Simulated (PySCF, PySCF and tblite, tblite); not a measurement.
# C5H6N2O3S: a path driven as rotation about a bond, and NMR exchange, part 2 of 2

PySCF and tblite. Atoms count from 0.

## 8. Shieldings, end: PBE/pcSseg-1 in methanol

Job settings and geometry (Å):

```
{"job": {"kind": "nmr", "xc": "PBE", "basis": "pcSseg-1", "solvent": "methanol", "pop": false}, "charge": 0, "multiplicity": 1}
C      3.099965     0.129835     0.453765
S      2.214744    -0.182622    -1.140149
O      2.062994     1.122826    -1.789408
C      0.604695    -0.421406    -0.357118
C      0.014031    -1.359828     0.444130
N     -1.272785    -1.007170     0.696104
C     -1.466965     0.107889     0.050486
O     -2.583237     0.880817     0.022897
C     -3.804956     0.318566     0.092995
O     -4.071273    -0.836036     0.096475
N     -0.360209     0.516369    -0.613492
H      3.040500    -0.772592     1.050034
H      4.133710     0.362641     0.219395
H      2.638621     0.966279     0.966457
H      0.424148    -2.254558     0.863484
H     -4.531870     1.147114     0.126095
H     -0.206694     1.335189    -1.184834
```

Log:

```text
coarse grid: 16160 points
cycle   1  E = -926.1781316909  dE =  2.368e+00  |g| = 1.366e+00  |ddm| = 4.228e+00
cycle   2  E = -924.0069538631  dE =  2.171e+00  |g| = 3.410e+00  |ddm| = 5.514e+00
cycle   3  E = -926.4290062112  dE = -2.422e+00  |g| = 6.569e-01  |ddm| = 5.155e+00
cycle   4  E = -926.5153372510  dE = -8.633e-02  |g| = 2.258e-01  |ddm| = 7.888e-01
cycle   5  E = -926.5241070229  dE = -8.770e-03  |g| = 7.840e-02  |ddm| = 1.996e-01
cycle   6  E = -926.5253008688  dE = -1.194e-03  |g| = 3.082e-02  |ddm| = 7.697e-02
cycle   7  E = -926.5254923342  dE = -1.915e-04  |g| = 1.294e-02  |ddm| = 3.407e-02
cycle   8  E = -926.5255204117  dE = -2.808e-05  |g| = 4.916e-03  |ddm| = 1.068e-02
cycle   9  E = -926.5255251401  dE = -4.728e-06  |g| = 1.199e-03  |ddm| = 4.973e-03
final grid: 155632 points
cycle  10  E = -926.6533422700  dE =  2.052e-05  |g| = 2.637e-02  |ddm| = 4.592e-02
cycle  11  E = -926.6527937100  dE =  5.486e-04  |g| = 5.885e-02  |ddm| = 7.044e-02
cycle  12  E = -926.6534662716  dE = -6.726e-04  |g| = 7.910e-03  |ddm| = 5.430e-02
cycle  13  E = -926.6534780521  dE = -1.178e-05  |g| = 1.116e-03  |ddm| = 6.819e-03
cycle  14  E = -926.6534782432  dE = -1.911e-07  |g| = 5.035e-04  |ddm| = 1.062e-03
cycle  15  E = -926.6534782952  dE = -5.196e-08  |g| = 1.658e-04  |ddm| = 4.833e-04
cycle  16  E = -926.6534783003  dE = -5.096e-09  |g| = 5.769e-05  |ddm| = 1.729e-04
cycle  17  E = -926.6534783009  dE = -6.412e-10  |g| = 1.586e-05  |ddm| = 5.593e-05
converged SCF energy = -926.6534783009

GIAO shielding tensors (ppm)
atom      isotropic    diamagn.    paramagn.     s11        s22        s33       span
  0 C      127.531     254.294    -126.763     90.067    114.169    178.357     88.290
  1 S      160.351    1053.490    -893.139     26.084     52.307    402.662    376.577
  2 O      303.778     400.114     -96.336    107.517    317.326    486.491    378.974
  3 C       43.661     265.376    -221.716    -16.748     49.741     97.991    114.739
  4 C       59.869     254.333    -194.464     -5.222     51.996    132.834    138.056
  5 N       -7.892     337.612    -345.503   -192.347    -39.341    208.013    400.360
  6 C       36.391     256.030    -219.639    -22.379     60.137     71.416     93.795
  7 O       79.212     401.736    -322.523    -88.056    134.417    191.276    279.332
  8 C       24.153     238.709    -214.556    -78.723     65.539     85.642    164.366
  9 O      -96.326     401.247    -497.573   -384.144   -193.119    288.285    672.429
 10 N       94.688     331.945    -237.257     16.822     91.733    175.509    158.686
 11 H       29.124      30.800      -1.676     25.353     27.948     34.070      8.717
 12 H       28.473      27.452       1.022     25.684     25.973     33.763      8.079
 13 H       28.759      32.117      -3.358     25.943     28.246     32.089      6.146
 14 H       24.778      33.585      -8.807     21.406     25.468     27.461      6.055
 15 H       23.319      23.023       0.296     18.368     23.665     27.924      9.556
 16 H       22.669      35.459     -12.791     15.731     24.772     27.503     11.772
```

Wall time 30 s (1 thread of Arm Neoverse V1, shared host); peak memory 0.93 GiB.

Key values: HOMO -5.53 eV, LUMO -1.65 eV; dipole 3.80 D.

## 9. Kinetics and line shapes

Job settings and geometry (Å):

```
{"job": {"smiles": "CS(=O)c1cnc(OC=O)[nH]1", "charge": 0, "mult": 1, "motion": "rotation", "what": "aryl ether", "atoms": [6, 7], "drives": [{"terms": [["t", [5, 6, 7, 8], 0.5], ["t", [10, 6, 7, 8], 0.5]], "by": 180, "n": 12}], "study": "path", "level": {"kind": "nmr", "xc": "PBE", "basis": "pcSseg-1", "solvent": "methanol"}, "fields": [270, 500, 700], "first": 1, "seed": 816, "kind": "path"}, "charge": 0, "multiplicity": 1}
C      2.914953     0.412518     0.217711
S      1.969738    -0.401887    -1.149871
O      1.525552     0.673078    -2.037163
C      0.513149    -0.721656    -0.128478
C      0.200409    -1.578661     0.893040
N     -1.095413    -1.410756     1.256748
C     -1.564832    -0.481529     0.464990
O     -2.848533    -0.049703     0.540914
C     -3.307792     0.916624    -0.248715
O     -2.700712     1.515167    -1.087427
N     -0.631494    -0.024928    -0.402211
H      3.072443    -0.319712     1.000399
H      3.864816     0.743317    -0.189798
H      2.354335     1.264049     0.586666
H      0.818545    -2.294379     1.393335
H     -4.365895     1.085521     0.000157
H     -0.726266     0.684966    -1.120208
```

Log:

```text
stationary points (kcal/mol above the start)
  n  kind          group   xTB      DFT    lowest mode
  0  minimum      C1       0.00     0.00      27.1
  1  saddle       C1       2.98     1.31     -30.9
  2  minimum      C1       2.62     2.12      17.5

GFN2-xTB energies: T/K, barrier G, reaction G (kcal/mol), k forward, k back (1/s)
 150.00     3.03     2.35   1.21e+08   3.23e+11
 200.00     3.12     2.29   1.63e+09   5.16e+11
 250.00     3.22     2.22   7.93e+09   6.97e+11
 298.15     3.33     2.16   2.24e+10   8.58e+11
 350.00     3.46     2.09   5.02e+10   1.02e+12
 400.00     3.59     2.02   9.05e+10   1.16e+12
 500.00     3.88     1.89   2.09e+11   1.41e+12

PBE/pcSseg-1 + D3(BJ), IEF-PCM methanol energies: T/K, barrier G, reaction G (kcal/mol), k forward, k back (1/s)
 150.00     1.35     1.85   3.34e+10   1.65e+13
 200.00     1.44     1.79    1.1e+11   9.88e+12
 250.00     1.55     1.72   2.31e+11   7.39e+12
 298.15     1.66     1.66   3.78e+11   6.21e+12
 350.00     1.79     1.59   5.59e+11   5.49e+12
 400.00     1.92     1.52   7.45e+11   5.06e+12
 500.00     2.21     1.39   1.13e+12   4.58e+12
```

Barriers by level (kcal/mol; entropies in cal/(mol K)). Zero-point and thermal terms come from xTB in every row. ΔG‡ leaves symmetry out; the rate counts one path; effective ΔG‡, where given, is the barrier that would give that rate by Eyring's equation alone:

| level | ΔE‡ | with zero-point | ΔH‡ | ΔS‡ | ΔG‡ (298 K) | ΔE of reaction | k at 298 K (1/s) | effective ΔG‡ |
| --- | --- | --- | --- | --- | --- | --- | --- | --- |
| GFN2-xTB | 2.98 | 2.86 | 2.41 | -3.1 | 3.33 | 2.62 | 2.2e+10 | 3.33 |
| PBE/pcSseg-1 + D3(BJ), IEF-PCM methanol | 1.31 | 1.18 | 0.74 | -3.1 | 1.66 | 2.12 | – | – |

Where the barrier is not positive, the rates in the log have no meaning.

## 10. Shieldings, start: PBE/pcSseg-1 in methanol

Job settings and geometry (Å):

```
{"job": {"kind": "nmr", "xc": "PBE", "basis": "pcSseg-1", "solvent": "methanol", "scf": {"conv": 0.01, "max_cycle": 60}, "pop": false}, "charge": 0, "multiplicity": 1}
C      2.914953     0.412518     0.217711
S      1.969738    -0.401887    -1.149871
O      1.525552     0.673078    -2.037163
C      0.513149    -0.721656    -0.128478
C      0.200409    -1.578661     0.893040
N     -1.095413    -1.410756     1.256748
C     -1.564832    -0.481529     0.464990
O     -2.848533    -0.049703     0.540914
C     -3.307792     0.916624    -0.248715
O     -2.700712     1.515167    -1.087427
N     -0.631494    -0.024928    -0.402211
H      3.072443    -0.319712     1.000399
H      3.864816     0.743317    -0.189798
H      2.354335     1.264049     0.586666
H      0.818545    -2.294379     1.393335
H     -4.365895     1.085521     0.000157
H     -0.726266     0.684966    -1.120208
```

Log:

```text
final grid: 155632 points
cycle   1  E = -926.3061406133  dE =  2.382e+00  |g| = 1.376e+00  |ddm| = 4.225e+00
cycle   2  E = -924.0929288623  dE =  2.213e+00  |g| = 3.431e+00  |ddm| = 5.614e+00
cycle   3  E = -926.5553939888  dE = -2.462e+00  |g| = 6.692e-01  |ddm| = 5.260e+00
cycle   4  E = -926.6455866160  dE = -9.019e-02  |g| = 2.326e-01  |ddm| = 8.194e-01
cycle   5  E = -926.6550053460  dE = -9.419e-03  |g| = 8.125e-02  |ddm| = 2.049e-01
converged SCF energy = -926.6550053460

GIAO shielding tensors (ppm)
atom      isotropic    diamagn.    paramagn.     s11        s22        s33       span
  0 C      124.894     255.171    -130.276     86.673    111.970    176.040     89.367
  1 S      152.324    1053.921    -901.597     19.688     46.086    391.198    371.509
  2 O      297.974     401.205    -103.232    101.689    315.809    476.423    374.734
  3 C       43.344     263.566    -220.222    -19.522     54.168     95.384    114.906
  4 C       61.222     255.152    -193.930     -6.911     50.354    140.225    147.136
  5 N       -2.176     338.201    -340.377   -188.307    -37.965    219.743    408.049
  6 C       34.646     257.067    -222.421    -29.052     58.234     74.756    103.808
  7 O       71.084     396.428    -325.344   -102.355    107.459    208.147    310.502
  8 C       20.365     242.389    -222.024    -78.642     64.985     74.753    153.395
  9 O      -91.573     406.942    -498.515   -355.210   -203.305    283.797    639.008
 10 N       84.236     335.461    -251.225      5.285     72.787    174.636    169.351
 11 H       29.177      30.773      -1.595     25.822     27.878     33.832      8.011
 12 H       28.412      27.783       0.629     25.815     25.930     33.491      7.676
 13 H       28.843      32.506      -3.663     26.068     28.241     32.220      6.152
 14 H       25.064      33.048      -7.983     22.198     25.298     27.697      5.498
 15 H       22.627      22.945      -0.319     16.282     23.619     27.980     11.697
 16 H       21.086      36.818     -15.733     12.931     23.881     26.445     13.515
```

It took 26 s on 1 thread of Arm Neoverse V1, shared host; peak memory 1 GiB.

This run: HOMO -5.64 eV, LUMO -2.00 eV; dipole 2.59 D.

The input is unsound on purpose (SCF threshold far too loose), so these values are not to be used.

## 11. Single-point energy, saddle of leg 1: PBE/pcSseg-1 in methanol

Job settings and geometry (Å):

```
{"job": {"kind": "sp", "xc": "PBE", "basis": "pcSseg-1", "solvent": "methanol", "scf": {"conv": 0.01, "max_cycle": 60}, "pop": false}, "charge": 0, "multiplicity": 1}
C      3.111090     0.133327     0.293496
S      2.047357    -0.205913    -1.181321
O      1.803217     1.090990    -1.818947
C      0.543432    -0.452030    -0.209225
C      0.070860    -1.371841     0.686496
N     -1.186846    -1.034546     1.071731
C     -1.475876     0.056225     0.420429
O     -2.632782     0.771756     0.532738
C     -3.685047     0.391947    -0.211251
O     -3.697764    -0.462931    -1.034898
N     -0.463197     0.457592    -0.382358
H      3.133847    -0.762411     0.902238
H      4.106727     0.373694    -0.065256
H      2.704894     0.971311     0.848618
H      0.546550    -2.243832     1.084056
H     -4.536977     1.032831     0.064266
H     -0.389485     1.253831    -1.000812
```

Log:

```text
final grid: 155632 points
cycle   1  E = -926.3025825069  dE =  2.367e+00  |g| = 1.380e+00  |ddm| = 4.226e+00
cycle   2  E = -924.0776858760  dE =  2.225e+00  |g| = 3.439e+00  |ddm| = 5.663e+00
cycle   3  E = -926.5589537777  dE = -2.481e+00  |g| = 6.571e-01  |ddm| = 5.278e+00
cycle   4  E = -926.6442683220  dE = -8.531e-02  |g| = 2.315e-01  |ddm| = 7.839e-01
cycle   5  E = -926.6532653166  dE = -8.997e-03  |g| = 7.835e-02  |ddm| = 1.959e-01
converged SCF energy = -926.6532653166
```

Wall time 11 s (1 thread of Arm Neoverse V1, shared host); peak memory 0.91 GiB.

Key values: HOMO -5.72 eV, LUMO -1.68 eV; dipole 3.73 D.

The input is unsound on purpose (SCF threshold far too loose), so these values are not to be used.

## 12. Shieldings, end: PBE/pcSseg-1 in methanol

Job settings and geometry (Å):

```
{"job": {"kind": "nmr", "xc": "PBE", "basis": "pcSseg-1", "solvent": "methanol", "scf": {"conv": 0.01, "max_cycle": 60}, "pop": false}, "charge": 0, "multiplicity": 1}
C      3.099965     0.129835     0.453765
S      2.214744    -0.182622    -1.140149
O      2.062994     1.122826    -1.789408
C      0.604695    -0.421406    -0.357118
C      0.014031    -1.359828     0.444130
N     -1.272785    -1.007170     0.696104
C     -1.466965     0.107889     0.050486
O     -2.583237     0.880817     0.022897
C     -3.804956     0.318566     0.092995
O     -4.071273    -0.836036     0.096475
N     -0.360209     0.516369    -0.613492
H      3.040500    -0.772592     1.050034
H      4.133710     0.362641     0.219395
H      2.638621     0.966279     0.966457
H      0.424148    -2.254558     0.863484
H     -4.531870     1.147114     0.126095
H     -0.206694     1.335189    -1.184834
```

Log:

```text
final grid: 155632 points
cycle   1  E = -926.3016877275  dE =  2.373e+00  |g| = 1.378e+00  |ddm| = 4.225e+00
cycle   2  E = -924.0732978948  dE =  2.228e+00  |g| = 3.438e+00  |ddm| = 5.631e+00
cycle   3  E = -926.5552921311  dE = -2.482e+00  |g| = 6.625e-01  |ddm| = 5.280e+00
cycle   4  E = -926.6426973949  dE = -8.741e-02  |g| = 2.331e-01  |ddm| = 8.016e-01
cycle   5  E = -926.6520561064  dE = -9.359e-03  |g| = 7.849e-02  |ddm| = 2.029e-01
converged SCF energy = -926.6520561064

GIAO shielding tensors (ppm)
atom      isotropic    diamagn.    paramagn.     s11        s22        s33       span
  0 C      125.707     254.707    -129.000     88.701    111.829    176.592     87.891
  1 S      153.237    1053.630    -900.393     22.290     46.931    390.489    368.198
  2 O      298.563     400.040    -101.476    101.851    316.600    477.239    375.387
  3 C       43.724     264.963    -221.239    -18.245     49.001    100.417    118.662
  4 C       60.128     254.756    -194.629     -5.518     51.614    134.287    139.805
  5 N       -9.776     337.363    -347.139   -193.294    -48.937    212.903    406.196
  6 C       36.392     256.972    -220.580    -23.465     58.418     74.224     97.689
  7 O       70.884     401.341    -330.457   -100.743    130.164    183.230    283.973
  8 C       22.287     239.545    -217.258    -80.974     62.401     85.433    166.407
  9 O     -106.058     400.759    -506.817   -396.231   -205.033    283.090    679.321
 10 N       88.362     332.570    -244.208      7.219     84.631    173.236    166.017
 11 H       29.169      30.714      -1.545     25.702     27.919     33.887      8.185
 12 H       28.430      27.279       1.151     25.726     25.986     33.579      7.852
 13 H       28.859      32.071      -3.213     26.066     28.214     32.296      6.229
 14 H       25.078      33.444      -8.367     22.125     25.378     27.731      5.606
 15 H       22.687      22.801      -0.114     16.640     23.620     27.802     11.162
 16 H       22.696      35.240     -12.544     16.618     24.393     27.077     10.458
```

It took 25 s on 1 thread of Arm Neoverse V1, shared host; peak memory 1 GiB.

This run: HOMO -5.64 eV, LUMO -1.81 eV; dipole 3.93 D.

The input is unsound on purpose (SCF threshold far too loose), so these values are not to be used.

## 13. Second level: PBE/pcSseg-1 + D3(BJ), IEF-PCM methanol

Job settings and geometry (Å):

```
{"job": {"smiles": "CS(=O)c1cnc(OC=O)[nH]1", "charge": 0, "mult": 1, "motion": "rotation", "what": "aryl ether", "atoms": [6, 7], "drives": [{"terms": [["t", [5, 6, 7, 8], 0.5], ["t", [10, 6, 7, 8], 0.5]], "by": 180, "n": 12}], "study": "path", "level": {"kind": "nmr", "xc": "PBE", "basis": "pcSseg-1", "solvent": "methanol", "bad": "SCF threshold far too loose", "scf": {"conv": 0.01, "max_cycle": 60}}, "fields": [270, 500, 700], "first": 1, "seed": 816, "kind": "pathvar"}, "charge": 0, "multiplicity": 1}
C      2.914953     0.412518     0.217711
S      1.969738    -0.401887    -1.149871
O      1.525552     0.673078    -2.037163
C      0.513149    -0.721656    -0.128478
C      0.200409    -1.578661     0.893040
N     -1.095413    -1.410756     1.256748
C     -1.564832    -0.481529     0.464990
O     -2.848533    -0.049703     0.540914
C     -3.307792     0.916624    -0.248715
O     -2.700712     1.515167    -1.087427
N     -0.631494    -0.024928    -0.402211
H      3.072443    -0.319712     1.000399
H      3.864816     0.743317    -0.189798
H      2.354335     1.264049     0.586666
H      0.818545    -2.294379     1.393335
H     -4.365895     1.085521     0.000157
H     -0.726266     0.684966    -1.120208
```

Log:

```text
stationary points (kcal/mol above the start)
  n  kind          group   xTB      DFT    lowest mode
  0  minimum      C1       0.00     0.00      27.1
  1  saddle       C1       2.98     1.24     -30.9
  2  minimum      C1       2.62     2.08      17.5

GFN2-xTB energies: T/K, barrier G, reaction G (kcal/mol), k forward, k back (1/s)
 150.00     3.03     2.35   1.21e+08   3.23e+11
 200.00     3.12     2.29   1.63e+09   5.16e+11
 250.00     3.22     2.22   7.93e+09   6.97e+11
 298.15     3.33     2.16   2.24e+10   8.58e+11
 350.00     3.46     2.09   5.02e+10   1.02e+12
 400.00     3.59     2.02   9.05e+10   1.16e+12
 500.00     3.88     1.89   2.09e+11   1.41e+12

PBE/pcSseg-1 + D3(BJ), IEF-PCM methanol energies: T/K, barrier G, reaction G (kcal/mol), k forward, k back (1/s)
 150.00     1.29     1.80   4.17e+10   1.77e+13
 200.00     1.38     1.74    1.3e+11   1.04e+13
 250.00     1.48     1.68   2.64e+11   7.69e+12
 298.15     1.59     1.61   4.23e+11   6.42e+12
 350.00     1.72     1.54   6.14e+11   5.65e+12
 400.00     1.85     1.48    8.1e+11   5.19e+12
 500.00     2.14     1.34   1.21e+12   4.68e+12
```

This level is unsound on purpose: SCF threshold far too loose. Its values are not to be used.

Barriers by level (kcal/mol; entropies in cal/(mol K)). Zero-point and thermal terms come from xTB in every row. ΔG‡ leaves symmetry out; the rate counts one path; effective ΔG‡, where given, is the barrier that would give that rate by Eyring's equation alone:

| level | ΔE‡ | with zero-point | ΔH‡ | ΔS‡ | ΔG‡ (298 K) | ΔE of reaction | k at 298 K (1/s) | effective ΔG‡ |
| --- | --- | --- | --- | --- | --- | --- | --- | --- |
| GFN2-xTB | 2.98 | 2.86 | 2.41 | -3.1 | 3.33 | 2.62 | 2.2e+10 | 3.33 |
| PBE/pcSseg-1 + D3(BJ), IEF-PCM methanol | 1.24 | 1.11 | 0.67 | -3.1 | 1.59 | 2.07 | – | – |

Where the barrier is not positive, the rates in the log have no meaning.

## 14. Outcome

What follows sums up all 2 parts.

```
                                               quantity                                                    value
                                     barrier (GFN2-xTB)                                         ΔE‡ 3.0 kcal/mol
xTB's saddle at PBE/pcSseg-1 + D3(BJ), IEF-PCM methanol  1.3 kcal/mol from the start, 1.2 with zero-point energy
```

What this shows: On the xTB geometries PBE/pcSseg-1 + D3(BJ), IEF-PCM methanol finds no proper saddle: the saddle lies below the end, so these points are not stationary on its surface. No rate or coalescence follows from it.
